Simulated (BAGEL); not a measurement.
# C2H5BO (SMILES B/C=C/O) at HF/3-21G (density fitting with qzvpp-jkfit)

What is the energy change on altering one bond length of C2H5BO at HF/3-21G (density fitting with qzvpp-jkfit)? 

The results are computed with BAGEL 1.2.2.

### Step 1. Starting point

C2H5BO has 9 atoms, charge 0, and is taken as a singlet. As SMILES, `B/C=C/O`. Geometry: relaxed at PBE0-D4/def2-TZVP. This is a higher conformer, about 8 kJ/mol above the lowest found by a separate search.

Bond lengths: B1–C2 1.510 Å, C2–C3 1.345 Å, C3–O4 1.336 Å, B1–H5 1.197 Å, B1–H6 1.201 Å, C2–H7 1.087 Å, C3–H8 1.089 Å, O4–H9 0.961 Å. Angles: B1–C2–C3 118.3°, C2–C3–O4 123.3°, B1–C2–H7 124.4°, C3–C2–H7 117.3°, C2–B1–H5 122.1°, C2–B1–H6 119.0°, C2–C3–H8 120.7°, O4–C3–H8 116.1°, C3–O4–H9 110.4°, H5–B1–H6 118.9°.

### Step 2. A single-point energy at HF/3-21G (density fitting with qzvpp-jkfit)

job.json reads:

```json
{ "bagel" : [

{
  "title" : "molecule",
  "basis" : "3-21g",
  "df_basis" : "qzvpp-jkfit",
  "angstrom" : true,
  "geometry" : [
    { "atom" : "B", "xyz" : [   -0.282800,    0.909000,   -1.314600 ] },
    { "atom" : "C", "xyz" : [    0.540200,    0.034200,   -0.399500 ] },
    { "atom" : "C", "xyz" : [   -0.034800,   -0.431600,    0.724200 ] },
    { "atom" : "O", "xyz" : [    0.600200,   -1.212400,    1.603600 ] },
    { "atom" : "H", "xyz" : [    0.160100,    1.360100,   -2.331100 ] },
    { "atom" : "H", "xyz" : [   -1.418300,    1.160500,   -1.013000 ] },
    { "atom" : "H", "xyz" : [    1.573400,   -0.248500,   -0.585700 ] },
    { "atom" : "H", "xyz" : [   -1.067600,   -0.181900,    0.964200 ] },
    { "atom" : "H", "xyz" : [    0.018100,   -1.435700,    2.334900 ] }
  ]
},
{ "title" : "hf" },
{ "title" : "print", "file" : "orbitals.molden", "orbitals" : true }

]}
```

Launch:

```
$ BAGEL_NUM_THREADS=1 BAGEL job.json > job.out
```

Standard output:

```text
* using 1 threads per process

  ===============================================================
  ===============================================================

  *** Geometry ***

  { "atom" : "B", "xyz" : [     -0.534415,      1.717761,     -2.484234 ] },
  { "atom" : "C", "xyz" : [      1.020830,      0.064629,     -0.754946 ] },
  { "atom" : "C", "xyz" : [     -0.065762,     -0.815606,      1.368540 ] },
  { "atom" : "O", "xyz" : [      1.134214,     -2.291104,      3.030365 ] },
  { "atom" : "H", "xyz" : [      0.302545,      2.570217,     -4.405141 ] },
  { "atom" : "H", "xyz" : [     -2.680199,      2.193027,     -1.914293 ] },
  { "atom" : "H", "xyz" : [      2.973295,     -0.469597,     -1.106813 ] },
  { "atom" : "H", "xyz" : [     -2.017472,     -0.343741,      1.822074 ] },
  { "atom" : "H", "xyz" : [      0.034204,     -2.713080,      4.412322 ] },

  Number of auxiliary basis functions:      392

  Since a DF basis is specified, we compute 2- and 3-index integrals:
    o Being stored without compression. Storage requirement is 0.007 GB

  Number of basis functions:       46
  Number of electrons      :       30

    * METHOD: MOLECULE                             0.11

  *** RHF ***

  === Nuclear Repulsion ===
   101.8530822431

      * DIIS with orbital gradients will be used.

  === RHF iteration (3-21g) ===
      0       -177.05587482          0.02374501           0.02
      1       -177.14002262          0.01107416           0.02
      2       -177.15734123          0.00221802           0.02
      3       -177.15847118          0.00043894           0.02
      4       -177.15853189          0.00018555           0.02
      5       -177.15854669          0.00005842           0.02
      6       -177.15854877          0.00003194           0.02
      7       -177.15854919          0.00000686           0.02
      8       -177.15854921          0.00000197           0.02
      9       -177.15854921          0.00000099           0.02
     10       -177.15854921          0.00000028           0.02
     11       -177.15854921          0.00000010           0.02
     12       -177.15854921          0.00000003           0.02
     13       -177.15854921          0.00000001           0.02
     14       -177.15854921          0.00000000           0.02
    * SCF iteration converged.

    * Permanent dipole moment:
           (    0.644441,     0.395994,    -1.053061) a.u.

    * METHOD: HF                                   0.33

    * METHOD: PRINT                                0.01

  ===============================================================
```

Run time: 0.56 s. Hardware: 1 thread of Arm Neoverse V1, shared host.

### Step 3. The distorted shape at the same level

hf.json reads:

```json
{ "bagel" : [

{
  "title" : "molecule",
  "basis" : "3-21g",
  "df_basis" : "qzvpp-jkfit",
  "angstrom" : true,
  "geometry" : [
    { "atom" : "B", "xyz" : [   -1.044806,    1.845967,   -2.369888 ] },
    { "atom" : "C", "xyz" : [   -0.221806,    0.971167,   -1.454788 ] },
    { "atom" : "C", "xyz" : [   -0.796806,    0.505367,   -0.331088 ] },
    { "atom" : "O", "xyz" : [    0.600200,   -1.212400,    1.603600 ] },
    { "atom" : "H", "xyz" : [   -0.601906,    2.297067,   -3.386388 ] },
    { "atom" : "H", "xyz" : [   -2.180306,    2.097467,   -2.068288 ] },
    { "atom" : "H", "xyz" : [    0.811394,    0.688467,   -1.640988 ] },
    { "atom" : "H", "xyz" : [   -1.829606,    0.755067,   -0.091088 ] },
    { "atom" : "H", "xyz" : [    0.018100,   -1.435700,    2.334900 ] }
  ]
},
{
  "title" : "hf"
},
{
  "title" : "print",
  "file" : "orbitals.molden",
  "orbitals" : true
}

]}
```

Launch:

```
$ BAGEL_NUM_THREADS=1 BAGEL hf.json > hf.out
```

Standard output:

```text
* using 1 threads per process

  ===============================================================
  ===============================================================

  *** Geometry ***

  { "atom" : "B", "xyz" : [     -1.974397,      3.488372,     -4.478439 ] },
  { "atom" : "C", "xyz" : [     -0.419153,      1.835240,     -2.749151 ] },
  { "atom" : "C", "xyz" : [     -1.505745,      0.955005,     -0.625666 ] },
  { "atom" : "O", "xyz" : [      1.134214,     -2.291104,      3.030365 ] },
  { "atom" : "H", "xyz" : [     -1.137437,      4.340828,     -6.399346 ] },
  { "atom" : "H", "xyz" : [     -4.120181,      3.963638,     -3.908498 ] },
  { "atom" : "H", "xyz" : [      1.533312,      1.301014,     -3.101018 ] },
  { "atom" : "H", "xyz" : [     -3.457454,      1.426870,     -0.172131 ] },
  { "atom" : "H", "xyz" : [      0.034204,     -2.713080,      4.412322 ] },

  Number of auxiliary basis functions:      392

  Since a DF basis is specified, we compute 2- and 3-index integrals:
    o Being stored without compression. Storage requirement is 0.007 GB

  Number of basis functions:       46
  Number of electrons      :       30

    * METHOD: MOLECULE                             0.11

  *** RHF ***

  === Nuclear Repulsion ===
    82.3658812261

      * DIIS with orbital gradients will be used.

  === RHF iteration (3-21g) ===
      0       -176.50978635          0.03675446           0.02
      1       -172.83779228          0.08772943           0.02
      2       -176.67507765          0.02288919           0.02
      3       -176.75609967          0.01618532           0.02
      4       -176.81356757          0.01032258           0.02
      5       -176.84407593          0.00630883           0.02
      6       -176.86424069          0.00189807           0.02
      7       -176.86672490          0.00104889           0.02
      8       -176.86689027          0.00075169           0.02
      9       -176.86698487          0.00033747           0.02
     10       -176.86701323          0.00007900           0.02
     11       -176.86701512          0.00003177           0.02
     12       -176.86701552          0.00001028           0.02
     13       -176.86701557          0.00000333           0.02
     14       -176.86701557          0.00000141           0.02
     15       -176.86701557          0.00000067           0.02
     16       -176.86701557          0.00000019           0.02
     17       -176.86701557          0.00000009           0.02
     18       -176.86701557          0.00000002           0.02
     19       -176.86701557          0.00000001           0.02
     20       -176.86701557          0.00000001           0.02
    * SCF iteration converged.

    * Permanent dipole moment:
           (    0.962379,    -0.511049,     0.232123) a.u.

    * METHOD: HF                                   0.41

    * METHOD: PRINT                                0.01

  ===============================================================
```

It took 0.66 s on 1 thread of Arm Neoverse V1, shared host.

### Step 4. What came out

Level: HF/3-21G (density fitting with qzvpp-jkfit).

| quantity | value |
| --- | --- |
| first shape: total energy | -177.15855 Eh |
| first shape: dipole moment | 3.30 D |
| first shape: HOMO energy | -9.70 eV |
| first shape: LUMO energy | 2.53 eV |
| first shape: HOMO–LUMO gap | 12.24 eV |
| distorted shape: total energy | -176.86702 Eh |
| distorted shape: dipole moment | 2.83 D |
| distorted shape: HOMO energy | -8.33 eV |
| distorted shape: LUMO energy | -1.02 eV |
| distorted shape: HOMO–LUMO gap | 7.31 eV |
| energy change with the C3–O4 bond stretched from 1.336 to 2.940 Å | 7.933 eV |

In words: With the C3–O4 bond stretched from 1.336 to 2.940 Å the energy rises by 7.93 eV (765 kJ/mol). The first shape isn't relaxed at this level, so the change isn't measured from a minimum. A restricted reference can't describe the breaking bond well at this length.
